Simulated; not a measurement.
# Zn: one candidate of a structure search

The task: take a trial cell of Zn to zero force and stress.

Program: an electronic-structure code. Level of theory: DFT PBE, scalar-relativistic, plane waves, PAW. These are calculated values, not measurements.

2 further runs of the same task are left out: 1 that didn't finish, 1 set aside as unsound or not needed. Runs told in other sessions of the task aren't counted.

### 1 Starting point

The structure is tetragonal, space group P4/nmm (No. 129). Conventional cell: a = 4.488 Å, b = 4.488 Å, c = 3.017 Å, α = 90.00°, β = 90.00°, γ = 90.00°. Around Zn (site symmetry -4m2) lie 4 Zn at 2.51 Å. Zn (site symmetry 4mm) has 4 Zn at 2.51 Å in its first shell of neighbours.

Coordinates:

```cif
data_structure
_symmetry_space_group_name_H-M 'P4/nmm:1'
_symmetry_Int_Tables_number 129
_cell_length_a 4.4876
_cell_length_b 4.4876
_cell_length_c 3.0171
_cell_angle_alpha 90.000
_cell_angle_beta 90.000
_cell_angle_gamma 90.000
_cell_volume 60.76
loop_
_atom_site_label
_atom_site_type_symbol
_atom_site_symmetry_multiplicity
_atom_site_Wyckoff_symbol
_atom_site_fract_x
_atom_site_fract_y
_atom_site_fract_z
_atom_site_occupancy
Zn1 Zn 2 a 0.00000 0.00000 0.00000 1
Zn2 Zn 2 c 0.00000 0.50000 0.62500 1
```

A structure generator made this guess: one element on all sites of the Sc type (P4/nmm, No. 129). Its size is a rough estimate.

### 2 Probe: one point on a coarse mesh

input.yaml reads:

```yaml
crystal:
  lattice:
    - [4.48763092, 0.0, 0.0]
    - [0.0, 4.48763092, 0.0]
    - [0.0, 0.0, 3.01705424]
  atoms:
    - { symbol: Zn, position: [0.0, 0.0, 0.0] }
    - { symbol: Zn, position: [0.5, 0.5, 0.0] }
    - { symbol: Zn, position: [0.0, 0.5, 0.625] }
    - { symbol: Zn, position: [0.5, 0.0, 0.375] }
basis:
  ecutwfc: 420
kpoints:
  mp_grid: { grid: [4, 4, 6] }
hamiltonian:
  xc: pbe
scf:
  occupations: { method: gaussian, width: 0.1 }
  lower_state_search: "off"
output:
  forces: true
  stress: true
  eigenvalues: true
```

The run is started by

```console
$ dft run input.yaml --threads 1 --pin off --max-ram 2560MiB --backend cpu --events-out ev --progress --plain --runs-dir out
```

The program printed, cut to the lines that bear on the results:

```text
[...]
SCF converged after 7 iterations
Free energy (F): -13275.422847 eV
[...]
E sigma→0 (E₀):  -13275.418956 eV
Entropy (-TS):   -0.007782 eV (-1.945 meV/atom)
Fermi energy:    11.162931 eV
[...]
--- Forces (eV/Å), atoms counted from 1 ---
  atom   1  Zn     0.00000000     0.00000000     0.00000000
  atom   2  Zn     0.00000000     0.00000000     0.00000000
  atom   3  Zn     0.00000000     0.00000000    -0.92381693
  atom   4  Zn     0.00000000     0.00000000     0.92381693
[...]
--- Stress (GPa, compression-positive) ---
        6.569822       0.000000       0.000000
        0.000000       6.569822       0.000000
        0.000000       0.000000       1.702847
  P = ⅓ Tr σ = 4.9475 GPa (49.475 kbar)
--- Band table (eV; the first three rows and the last of 24) ---
  k-point 0: bands = ["0.6637", "2.6679", "2.6827", "2.7287", "2.8795", "3.0787", "3.2171", "3.2171", "3.3913", "3.3913", "3.5379", "3.6319", "3.6957", "3.7755", "3.8199", "3.9759", "3.9759", "3.9759", "4.0612", "4.0612", "4.2022", "8.2389", "8.2389", "9.8313", "9.8966", "14.7828", [...]
[...]
```

It took 4.9 s on 1 thread of Intel Xeon at 2.50GHz (Skylake/Cascade Lake), shared host; peak memory 0.35 GiB.

Read-out: pressure 4.9 GPa, largest force 0.92 eV/Å, gap on this mesh none (metal). A cheap, loose relaxation comes first.

### 3 A loose first relaxation

Changes to input.yaml since step 2:

```diff
@@ -23 +23,6 @@
   eigenvalues: true
+relax:
+  adjacent_minimum: "off"
+  f_tol: 0.04
+  max_steps: 70
+  cell: { stress_tol: 0.4 }
```

The run is started by

```console
$ dft run input.yaml --threads 1 --pin off --max-ram 2560MiB --backend cpu --events-out ev --progress --plain --runs-dir out
```

The program printed:

```text
Warning: RAYON_NUM_THREADS=1 ignored (pool sized by the plan → 1); use --threads N
Engine: dft, x86_64-unknown-linux-gnu
Pseudopotentials: kind: paw
Pseudopotential: Zn, paw, valence charge 12, recommended cutoff 420 eV (normal), Zn.paw
Functional definition: PBE
  parameter kappa = 0.804
  parameter beta = 0.06672455060314922
  exchange = pbe_x(kappa = kappa, mu = beta*pi^2/3)
  correlation = pbe_c(beta = beta)
Crystal: 4 atoms, lattice volume = 60.760 Å³
Basis set: ecut = 420 eV, 1187 PW (Γ), exchange–correlation on 60×60×48 points (8 copies of the dense FFT grid, shifted against one another)
Bands: 29, of which v1, the nominal top of the filled ones, is band 24 counted from 1 (23 counted from 0)
Symmetry: 16 space group operations
Space group: P4/nmm (ITA 129), of the structure as read, at distance tolerance 3.9e-5 Å
k-points: 24 of 96
Non-local potential: Zn, projectors of the file, l = 0: 2, l = 1: 2, l = 2: 3, l = 3: 1
PAW form: soft (Blöchl's): semilocal exchange-correlation on the pseudo side does not see the compensation charge
PAW one-centre angular grid: Zn, 590 points (default); XC on 64 Gauss nodes
Initial density: superposition of atomic densities (neutral atoms: chi_scale 0, normalization atom), corrected by the library's trained network
Initial wavefunctions: pseudopotential atomic-orbital guess
Functional: x = pbe(κ = 0.804, μ = 0.2195149727645171), c = pbe(β = 0.06672455060314922)
SCF iter   1: F=—  HF=-13275.422314 eV  |F-HF|=—  |Δ(HF+E_count)|=         —  Δρ=2.03e-3  dr2=2.54e-3  ethr=1.77e-3  ⟨swp⟩=6.4  Hψ=2975  notcnv=0
preconditioner: auto → Kerker (q_TF=auto, 2.623 Å⁻¹)  [metal: Δε(μ)=0.094 eV  Ē_g=10.807 eV  σ=0.100 eV  W_gap=0.48  n_scr=18 (ndim 8)  ℏωp=33.0 eV  f_vac=0.000  D(μ)=1.48/eV (n_scr^D=10)]
SCF iter   2: F=—  HF=-13275.423036 eV  |F-HF|=—  |Δ(HF+E_count)|=   7.22e-4  Δρ=1.05e-3  dr2=7.64e-4  ethr=5.29e-6  ⟨swp⟩=2.2  Hψ=1407  notcnv=0
SCF iter   3: F=—  HF=-13275.422931 eV  |F-HF|=—  |Δ(HF+E_count)|=   1.05e-4  Δρ=7.04e-4  dr2=3.34e-4  ethr=1.59e-6  ⟨swp⟩=2.0  Hψ=1190  notcnv=0
SCF iter   4: F=—  HF=-13275.422849 eV  |F-HF|=—  |Δ(HF+E_count)|=   8.25e-5  Δρ=1.23e-4  dr2=7.16e-6  ethr=6.95e-7  ⟨swp⟩=2.0  Hψ=1246  notcnv=0
SCF iter   5: F=—  HF=-13275.422848 eV  |F-HF|=—  |Δ(HF+E_count)|=   4.32e-7  Δρ=5.98e-5  dr2=1.51e-6  ethr=1.49e-8  ⟨swp⟩=2.0  Hψ=1278  notcnv=0
SCF iter   6: F=—  HF=-13275.422848 eV  |F-HF|=—  |Δ(HF+E_count)|=   5.05e-7  Δρ=2.95e-5  dr2=3.01e-7  ethr=3.14e-9  ⟨swp⟩=2.0  Hψ=1253  notcnv=0
SCF iter   7: F=-13275.422847 eV  HF=-13275.422847 eV  |F-HF|=3.39e-8  |Δ(HF+E_count)|=   1.15e-7  Δρ=1.26e-5  dr2=5.90e-8  ethr=2.08e-10  ⟨swp⟩=7.3  Hψ=3794  notcnv=0
SCF 1 converged in 7 iterations: F = -13275.422847 eV  dr2 = 5.90e-8
relax step   1: F+E_penalty+E_count = -13275.42284745 eV  Δ(F+E_penalty+E_count) = +0.000e0 eV  max|allowed force component| = 9.238e-1 eV/Å  Δτ_max = 0.0000 Å  P = +4.947 GPa  Ω = 60.760 Å³  (7 SCF iters, dr2 threshold 1.00e-7 eV, accepted)
Crystal: 4 atoms, lattice volume = 60.801 Å³
Basis set: ecut = 420 eV, 1169 PW (Γ), exchange–correlation on 60×60×48 points (8 copies of the dense FFT grid, shifted against one another)
Initial density: handed on by an earlier stage of this run
Initial wavefunctions: those handed on with the density
iter 1 solved again at ethr=1.31e-5 eV; its pass at ethr=3.10e-3 eV (dr2=6.29e-3 eV) is discarded
SCF iter   1: F=—  HF=-13275.622503 eV  |F-HF|=—  |Δ(HF+E_count)|=         —  Δρ=3.59e-3  dr2=5.97e-3  ethr=1.31e-5  ⟨swp⟩=2.0  Hψ=4306  notcnv=0
preconditioner: auto → Kerker (q_TF=auto, 2.623 Å⁻¹)  [metal: Δε(μ)=0.091 eV  Ē_g=10.814 eV  σ=0.100 eV  W_gap=0.46  n_scr=18 (ndim 8)  ℏωp=33.0 eV  f_vac=0.000  D(μ)=2.14/eV (n_scr^D=10)]
SCF iter   2: F=—  HF=-13275.621892 eV  |F-HF|=—  |Δ(HF+E_count)|=   6.10e-4  Δρ=2.15e-3  dr2=2.32e-3  ethr=1.24e-5  ⟨swp⟩=1.0  Hψ=696  notcnv=0
SCF iter   3: F=—  HF=-13275.621787 eV  |F-HF|=—  |Δ(HF+E_count)|=   1.05e-4  Δρ=8.76e-4  dr2=2.51e-4  ethr=4.84e-6  ⟨swp⟩=2.0  Hψ=1270  notcnv=0
SCF iter   4: F=—  HF=-13275.621627 eV  |F-HF|=—  |Δ(HF+E_count)|=   1.60e-4  Δρ=3.25e-4  dr2=3.28e-5  ethr=5.24e-7  ⟨swp⟩=2.0  Hψ=1273  notcnv=0
SCF iter   5: F=—  HF=-13275.621632 eV  |F-HF|=—  |Δ(HF+E_count)|=   5.00e-6  Δρ=1.13e-4  dr2=6.35e-6  ethr=6.83e-8  ⟨swp⟩=2.0  Hψ=1273  notcnv=0
SCF iter   6: F=—  HF=-13275.621632 eV  |F-HF|=—  |Δ(HF+E_count)|=   8.29e-7  Δρ=6.29e-5  dr2=1.48e-6  ethr=1.32e-8  ⟨swp⟩=2.0  Hψ=1273  notcnv=0
SCF iter   7: F=-13275.621631 eV  HF=-13275.621631 eV  |F-HF|=2.68e-8  |Δ(HF+E_count)|=   6.48e-7  Δρ=1.70e-5  dr2=1.22e-7  ethr=8.33e-10  ⟨swp⟩=6.8  Hψ=3847  notcnv=0
SCF 2 converged in 7 iterations: F = -13275.621631 eV  dr2 = 1.22e-7
relax step   2: F+E_penalty+E_count = -13275.62163086 eV  Δ(F+E_penalty+E_count) = -1.988e-1 eV  max|allowed force component| = 6.171e-1 eV/Å  Δτ_max = 0.1149 Å  P = +2.597 GPa  Ω = 60.801 Å³  energy of the carried Pulay correction = -2.797e-5 eV  (7 SCF iters, dr2 threshold 4.00e-7 eV, accepted)
Crystal: 4 atoms, lattice volume = 59.818 Å³
Basis set: ecut = 420 eV, 1153 PW (Γ), exchange–correlation on 60×60×48 points (8 copies of the dense FFT grid, shifted against one another)
iter 1 solved again at ethr=2.30e-5 eV; its pass at ethr=3.10e-3 eV (dr2=1.10e-2 eV) is discarded
SCF iter   1: F=—  HF=-13275.815662 eV  |F-HF|=—  |Δ(HF+E_count)|=         —  Δρ=4.93e-3  dr2=1.08e-2  ethr=2.30e-5  ⟨swp⟩=2.0  Hψ=4461  notcnv=0
preconditioner: auto → Kerker (q_TF=auto, 2.630 Å⁻¹)  [metal: Δε(μ)=0.101 eV  Ē_g=10.891 eV  σ=0.100 eV  W_gap=0.45  n_scr=18 (ndim 8)  ℏωp=33.3 eV  f_vac=0.000  D(μ)=1.53/eV (n_scr^D=8)]
SCF iter   2: F=—  HF=-13275.814816 eV  |F-HF|=—  |Δ(HF+E_count)|=   8.46e-4  Δρ=3.07e-3  dr2=4.23e-3  ethr=2.26e-5  ⟨swp⟩=2.0  Hψ=1202  notcnv=0
SCF iter   3: F=—  HF=-13275.815190 eV  |F-HF|=—  |Δ(HF+E_count)|=   3.74e-4  Δρ=1.83e-3  dr2=1.24e-3  ethr=8.82e-6  ⟨swp⟩=2.0  Hψ=1278  notcnv=0
SCF iter   4: F=—  HF=-13275.814420 eV  |F-HF|=—  |Δ(HF+E_count)|=   7.70e-4  Δρ=3.05e-4  dr2=2.89e-5  ethr=2.58e-6  ⟨swp⟩=2.0  Hψ=1273  notcnv=0
SCF iter   5: F=—  HF=-13275.814436 eV  |F-HF|=—  |Δ(HF+E_count)|=   1.54e-5  Δρ=5.97e-5  dr2=1.68e-6  ethr=6.03e-8  ⟨swp⟩=2.0  Hψ=1268  notcnv=0
SCF iter   6: F=-13275.814436 eV  HF=-13275.814436 eV  |F-HF|=2.59e-7  |Δ(HF+E_count)|=   2.83e-8  Δρ=2.66e-5  dr2=2.40e-7  ethr=8.33e-10  ⟨swp⟩=8.5  Hψ=4147  notcnv=0
SCF 3 converged in 6 iterations: F = -13275.814436 eV  dr2 = 2.40e-7
relax step   3: F+E_penalty+E_count = -13275.81443554 eV  Δ(F+E_penalty+E_count) = -1.928e-1 eV  max|allowed force component| = 1.829e-1 eV/Å  Δτ_max = 0.1950 Å  P = +1.501 GPa  Ω = 59.818 Å³  energy of the carried Pulay correction = +6.457e-4 eV  (6 SCF iters, dr2 threshold 4.00e-7 eV, accepted)
[... 12 lines left out ...]
relax step   4: F+E_penalty+E_count = -13275.90696817 eV  Δ(F+E_penalty+E_count) = -9.253e-2 eV  max|allowed force component| = 1.499e-1 eV/Å  Δτ_max = 0.1251 Å  P = +2.147 GPa  Ω = 59.353 Å³  energy of the carried Pulay correction = +9.681e-4 eV  (7 SCF iters, dr2 threshold 4.00e-7 eV, accepted)
[... 12 lines left out ...]
relax step   5: F+E_penalty+E_count = -13276.07379047 eV  Δ(F+E_penalty+E_count) = -1.668e-1 eV  max|allowed force component| = 1.910e-1 eV/Å  Δτ_max = 0.0375 Å  P = -0.139 GPa  Ω = 61.977 Å³  energy of the carried Pulay correction = -8.198e-4 eV  (7 SCF iters, dr2 threshold 4.00e-7 eV, accepted)
[... 9 lines left out ...]
relax step   6: F+E_penalty+E_count = -13276.07056876 eV  Δ(F+E_penalty+E_count) = +3.222e-3 eV  max|allowed force component| = 1.574e-1 eV/Å  Δτ_max = 0.0134 Å  P = +0.432 GPa  Ω = 62.232 Å³  energy of the carried Pulay correction = -9.895e-4 eV  (5 SCF iters, dr2 threshold 4.00e-7 eV, rejected (line search))
[... 12 lines left out ...]
relax step   7: F+E_penalty+E_count = -13276.08817953 eV  Δ(F+E_penalty+E_count) = -1.439e-2 eV  max|allowed force component| = 1.043e-1 eV/Å  Δτ_max = 0.0416 Å  P = -0.517 GPa  Ω = 62.485 Å³  energy of the carried Pulay correction = -1.157e-3 eV  (8 SCF iters, accepted)
[... 10 lines left out ...]
relax step   8: F+E_penalty+E_count = -13276.09432324 eV  Δ(F+E_penalty+E_count) = -6.144e-3 eV  max|allowed force component| = 2.906e-3 eV/Å  Δτ_max = 0.0552 Å  P = -0.063 GPa  Ω = 62.177 Å³  energy of the carried Pulay correction = -9.526e-4 eV  (5 SCF iters, dr2 threshold 4.00e-7 eV, accepted)
Basis set: ecut = 420 eV, 1213 PW (Γ), exchange–correlation on 72×72×36 points (8 copies of the dense FFT grid, shifted against one another)
Initial wavefunctions: pseudopotential atomic-orbital guess (no wavefunctions were taken with the density)
iter 1 solved again at ethr=1.04e-7 eV; its pass at ethr=3.10e-3 eV (dr2=4.99e-5 eV) is discarded
SCF iter   1: F=—  HF=-13276.092303 eV  |F-HF|=—  |Δ(HF+E_count)|=         —  Δρ=1.81e-3  dr2=4.89e-5  ethr=1.04e-7  ⟨swp⟩=2.9  Hψ=4711  notcnv=0
preconditioner: auto → none  [insulator: Δε(μ)=0.318 eV  Ē_g=10.847 eV  σ=0.100 eV  W_gap=0.56  n_scr=14 (ndim 8)  ℏωp=32.6 eV  f_vac=0.000  D(μ)=1.10/eV (n_scr^D=4)  ε∞_Penn≈10.0]
SCF iter   2: F=—  HF=-13276.097363 eV  |F-HF|=—  |Δ(HF+E_count)|=   5.06e-3  Δρ=9.41e-4  dr2=3.45e-5  ethr=1.02e-7  ⟨swp⟩=2.0  Hψ=1275  notcnv=0
SCF iter   3: F=—  HF=-13276.098691 eV  |F-HF|=—  |Δ(HF+E_count)|=   1.33e-3  Δρ=4.01e-4  dr2=4.34e-6  ethr=7.19e-8  ⟨swp⟩=2.0  Hψ=1193  notcnv=0
SCF iter   4: F=—  HF=-13276.098995 eV  |F-HF|=—  |Δ(HF+E_count)|=   3.05e-4  Δρ=1.79e-5  dr2=3.72e-8  ethr=9.03e-9  ⟨swp⟩=2.0  Hψ=1275  notcnv=0
SCF iter   5: F=—  HF=-13276.098996 eV  |F-HF|=—  |Δ(HF+E_count)|=   3.51e-7  Δρ=9.62e-6  dr2=1.14e-8  ethr=7.74e-11  ⟨swp⟩=2.0  Hψ=1267  notcnv=0
SCF iter   6: F=-13276.098996 eV  HF=-13276.098996 eV  |F-HF|=1.86e-8  |Δ(HF+E_count)|=   1.14e-7  Δρ=3.27e-6  dr2=4.72e-10  ethr=5.33e-12  ⟨swp⟩=2.9  Hψ=2957  notcnv=0
SCF 9 converged in 6 iterations: F = -13276.098996 eV  dr2 = 4.72e-10
relax step   9: F+E_penalty+E_count = -13276.09899568 eV  Δ(F+E_penalty+E_count) = -4.672e-3 eV  max|allowed force component| = 2.883e-3 eV/Å  Δτ_max = 0.0000 Å  P = +0.099 GPa  Ω = 62.177 Å³  stress off target by 1.37e-1 GPa  SCF on the basis re-selected at this cell (its energy is not comparable with the rows above)  (6 SCF iters)
basis re-selected at this cell: Δ(F+E_penalty+E_count) = -4.672e-3 eV, ΔP = +0.162 GPa vs the last step (what re-selecting the basis moved, of the pressure what is left beyond the Pulay correction that the steps carried, after the strain that the cell walked since its last selection, with what the two solves' SCF thresholds leave and, on support functions, any second-order correction that the steps lacked; it is no measure of the basis error at this ecutwfc). The dense FFT grid was sized anew with the basis: this SCF ran on 36×36×18 points, the steps before it on 30×30×24, so part of this shift can come from that change (see relax.cell in the input reference). This SCF's stress stands 1.37e-1 GPa from its target on what of the cell is left free (relax.cell.stress_tol is 4.00e-1 GPa) and its largest allowed force component is 2.88e-3 eV/Å (relax.f_tol is 4.00e-2 eV/Å): within both
SCF converged after 6 iterations
Free energy (F): -13276.098996 eV
Harris-Foulkes:  -13276.098996 eV  (|F-HF|=1.86e-8)
Internal energy: -13276.093491 eV  (E = F + TS)
E sigma→0 (E₀):  -13276.096244 eV
Entropy (-TS):   -0.005504 eV (-1.376 meV/atom)
Fermi energy:    10.707174 eV
--- Per-component energies (eV) ---
  E_band       = 181.272981
  E_kinetic    = 523.648456
  E_local      = -6222.735579  (includes V_loc(G=0)·N_el)
  E_nonlocal   = 2441.501541
  E_hartree    = 2607.359876
  E_xc         = -550.779840
  E_vxc        = -210.292537  (∫ρ·V_xc dr)
  E_paw        = -7298.366689  (= ΣΔE_a)
  E_vpaw       = -1565.567413  (= ΣTr[D̂ρ^β])
  E_aug_tail   = -0.001434  (compensation charges beyond the density's cutoff)
  E_ewald      = -4776.719822
  E_smearing   = -0.005504  (= −TS)
  E_closure    = -0.000000  (closes the sum)
  Σ components = -13276.098996   (vs F -13276.098996, Δ=0.00e0)
--- Forces (eV/Å), atoms counted from 1 ---
  atom   1  Zn     0.00000000     0.00000000    -0.00000000
  atom   2  Zn    -0.00000000     0.00000000     0.00000000
  atom   3  Zn    -0.00000000     0.00000000    -0.00288251
  atom   4  Zn     0.00000000     0.00000000     0.00288251
  max |Σ_I F_I| component: 0.00e0 eV/Å
--- Stress (GPa, compression-positive) ---
        0.137054      -0.000000       0.000000
       -0.000000       0.137054       0.000000
        0.000000       0.000000       0.023529
  P = ⅓ Tr σ = 0.0992 GPa (0.992 kbar)
--- Band table (eV; the first three rows and the last of 24) ---
  k-point 0: bands = ["0.4870", "2.2511", "2.2511", "2.3342", "2.5029", "2.7515", "3.0112", "3.0401", "3.0401", "3.2657", "3.2657", "3.3674", "3.3674", "3.4091", "3.4091", "3.6398", "3.7836", "3.7836", "3.8286", "3.8286", "3.8329", "7.2764", "7.2764", "7.9783", "7.9783", "12.3447", "12.3447", "14.6277", "17.2250"]
  k-point 1: bands = ["1.1464", "2.5418", "2.5418", "2.5792", "2.6150", "2.8401", "3.1516", "3.1516", "3.1579", "3.1579", "3.2016", "3.2630", "3.2630", "3.4246", "3.4246", "3.4615", "3.4615", "3.5694", "3.5694", "3.5969", "3.7771", "8.2817", "8.2817", "8.3486", "8.3486", "13.2250", "13.2250", "14.9943", "17.2782"]
  k-point 2: bands = ["2.7089", "2.8939", "2.9209", "2.9209", "2.9674", "2.9674", "2.9805", "2.9805", "3.0648", "3.0648", "3.0662", "3.0707", "3.1921", "3.1921", "3.4555", "3.4557", "3.4577", "3.5315", "3.5315", "3.6124", "4.0336", "9.7533", "9.7533", "10.6957", "10.6957", "11.5539", "15.6000", "15.6000", "16.4489"]
  k-point 23: bands = ["2.4321", "2.4321", "2.4321", "2.4321", "2.6058", "2.6058", "2.6058", "2.6058", "3.4398", "3.4398", "3.4398", "3.4398", "3.7605", "3.7605", "3.7605", "3.7605", "3.8854", "3.8854", "3.8854", "3.8854", "8.9940", "8.9940", "8.9940", "8.9940", "11.3516", "11.3516", "11.3516", "11.3516", "20.6871"]
--- Relaxed structure (8 steps of the walk, 7 accepted, 1 SCFs on fresh bases) ---
  F+E_penalty+E_count = -13276.09899568 eV   max|allowed force component| = 2.883e-3 eV/Å   (the final SCF, on the basis selected at the relaxed cell)
  cell:  # Å, volume = 62.1766 Å³
    - [4.906644588966267, -2.425175751877131e-33, 0.0]
    - [-2.425175751877131e-33, 4.906644588966267, 0.0]
    - [0.0, 0.0, 2.582605176985161]
  atoms:
    - { symbol: Zn, position: [-7.469246471297939e-35, 3.5016267518257357e-35, -2.8748629258597733e-18] }
    - { symbol: Zn, position: [0.49999999999999994, 0.49999999999999994, -2.8748629258597733e-18] }
    - { symbol: Zn, position: [8.756424348203359e-35, 0.49999999999999994, 0.5004849025537068] }
    - { symbol: Zn, position: [0.49999999999999994, -9.848980091909619e-36, 0.4995150974462932] }
```

It took 56 s on 1 thread of Intel Xeon at 2.50GHz (Skylake/Cascade Lake), shared host; peak memory 0.37 GiB.

Relaxation path:

```csv
step,energy from step 1 (eV/cell),largest force component (eV/Å),pressure (GPa),volume (Å³)
1,0.0000,0.9238,4.95,60.76
2,-0.1988,0.6171,2.60,60.80
3,-0.3916,0.1829,1.50,59.82
4,-0.4841,0.1499,2.15,59.35
5,-0.6509,0.1910,-0.14,61.98
6,-0.6477,0.1574,0.43,62.23
7,-0.6653,0.1043,-0.52,62.49
8,-0.6715,0.0029,-0.06,62.18
9,-0.6761,0.0029,0.10,62.18
```

Step 1 is the start. Step 9 repeats the geometry before it on a plane-wave basis chosen anew for that cell, so its energy need not be comparable with the rows above. Step 6 was tried and not accepted.

|  | before | after | change |
| --- | --- | --- | --- |
| a (Å) | 4.488 | 4.907 | +9.3 % |
| b (Å) | 4.488 | 4.907 | +9.3 % |
| c (Å) | 3.017 | 2.583 | -14.4 % |
| volume (Å³/atom) | 15.19 | 15.54 | +2.3 % |
| shortest distance (Å) | 2.513 | 2.583 | +2.8 % |
| space group (0.01 Å) | P4/nmm | I4/mmm | changed |

The run keeps the 16 symmetry operations of the start, so it could not have lowered the symmetry.

(Part 1 of 2 ends here.)
